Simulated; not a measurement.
# BH3 (SMILES [H]B([H])[H]) at HSE06/6-31G(d) (spherical functions)

Aim: the electronic atomisation energy of BH3 at HSE06/6-31G* (spherical functions), from 3 runs. 

The results are computed with an electronic-structure code.

69 further runs of the same task are left out: 2 that didn't finish, 67 set aside as unsound or not needed.

**1. The structure to begin with**

BH3 has 4 atoms, charge 0, and is taken as a singlet. SMILES: `[H]B([H])[H]`. The shape is that of a GFN2-xTB optimisation.

Bond lengths: B1–H2 1.164 Å, B1–H3 1.165 Å, B1–H4 1.165 Å. Angles: H2–B1–H3 120.0°, H2–B1–H4 120.0°, H3–B1–H4 120.0°.

**2. A single-point energy at HSE06/6-31G(d) (spherical functions)**

Input file in.yaml:

```yaml
crystal:
  periodic: [false, false, false]
  atoms:
    - {symbol: B, position_ang: [0.000060, 0.000030, -0.001400]}
    - {symbol: H, position_ang: [1.163870, -0.030320, 0.015280]}
    - {symbol: H, position_ang: [-0.555340, 1.023410, -0.018650]}
    - {symbol: H, position_ang: [-0.608600, -0.993120, 0.004770]}
basis:
  gaussian: {orbitals: 6-31G_st_-spherical.json}
hamiltonian: {xc: {name: HSE06}}
accuracy: high
```

The basis set 6-31G* is read from a file made from the Basis Set Exchange's data (not shown).

Started as:

```
$ dft run in.yaml --threads 1 --pin off --max-ram 2610MiB --events-out events.jsonl --progress --plain --runs-dir runs
```

Standard output:

```text
Warning: RAYON_NUM_THREADS=1 ignored (pool sized by the plan → 1); use --threads N
Functional definition: HSE06
  name "HSE06"
  parameter a = 0.25
  parameter omega = 0.11/bohr
  exchange = pbe_x - a*pbe_x_sr(omega) + a*exact_x_sr(omega)
  correlation = pbe_c
417 factors; integrals over basis functions are off by at most 3.7e-9 eV
56 factors; integrals over basis functions are off by at most 8.3e-10 eV
mean field evaluation 1: about -722.1105 eV, gradient 1.0e1 eV
mean field evaluation 2: about -722.3932 eV, gradient 6.0e0 eV
mean field evaluation 4: about -722.5173 eV, gradient 4.0e-1 eV
mean field evaluation 8: about -722.5113 eV, gradient 7.1e-4 eV
mean field -722.51126984 eV, -26.5517994310 hartree, gradient 1.2e-8 eV, S^2 0.000000; 0 other end points of the search recorded, 0 dependent functions left out
reference -722.51127177 eV, -26.5517995018 hartree; 4, 4 occupied and 16, 16 virtual orbitals, 417 factors
Total energy: -722.51127177 eV, -26.5517995018 hartree
```

Wall time 0.68 s (1 thread of Arm Neoverse V1, shared host).

**3. The B atom at the same level**

Input file in.yaml:

```yaml
crystal:
  periodic: [false, false, false]
  atoms:
    - symbol: B
      position_ang: [0.000000, 0.000000, 0.000000]
basis:
  gaussian:
    orbitals: 6-31G_st_-spherical.json
magnetization:
  spin_polarized: true
  initial_magnetization: 1
hamiltonian:
  xc: {name: HSE06}
accuracy: high
```

The basis set 6-31G* is read from a file made from the Basis Set Exchange's data (not shown).

Started as:

```
$ dft run in.yaml --threads 1 --pin off --max-ram 2610MiB --events-out events.jsonl --progress --plain --runs-dir runs
```

Standard output (excerpt; [...] marks lines left out):

```text
Warning: RAYON_NUM_THREADS=1 ignored (pool sized by the plan → 1); use --threads N
[... 6 set-up lines as earlier in the session ...]
96 factors; integrals over basis functions are off by at most 1.6e-9 eV
35 factors; integrals over basis functions are off by at most 8.5e-10 eV
mean field evaluation 1: about -669.5531 eV, gradient 2.5e0 eV
mean field evaluation 2: about -669.5996 eV, gradient 4.1e-1 eV
mean field evaluation 4: about -669.5970 eV, gradient 4.0e-1 eV
mean field evaluation 8: about -669.5982 eV, gradient 1.5e-4 eV
mean field -669.59823383 eV, -24.6072812234 hartree, gradient 5.6e-8 eV, S^2 0.751725; 0 other end points of the search recorded, 0 dependent functions left out
reference -669.59823561 eV, -24.6072812887 hartree; 3, 2 occupied and 11, 12 virtual orbitals, 96 factors
Total energy: -669.59823561 eV, -24.6072812887 hartree
```

Wall time 0.48 s (1 thread of Arm Neoverse V1, shared host).

**4. The H atom, same level**

Input file input.yaml:

```yaml
crystal:
  periodic: [false, false, false]
  atoms:
    - symbol: H
      position_ang: [0.000000, 0.000000, 0.000000]
basis:
  gaussian:
    orbitals: "6-31G*"
magnetization:
  spin_polarized: true
  initial_magnetization: 1
hamiltonian:
  xc: hse06
accuracy: high
```

Run the same way, it converges to -0.49883 Eh (log not shown).

**5. Outcome**

At HSE06/6-31G* (spherical functions):

| quantity | value |
| --- | --- |
| molecule: total energy | -26.55180 Eh |
| B atom: total energy | -24.60728 Eh |
| B atom: ⟨S²⟩ | 0.752 |
| H atom: total energy | -0.49883 Eh |
| H atom: ⟨S²⟩ | 0.750 |
| electronic atomisation energy | 12.191 eV |

Taking the molecule apart into free atoms costs 12.19 eV (1176 kJ/mol), before zero-point energy and without spin-orbit coupling.
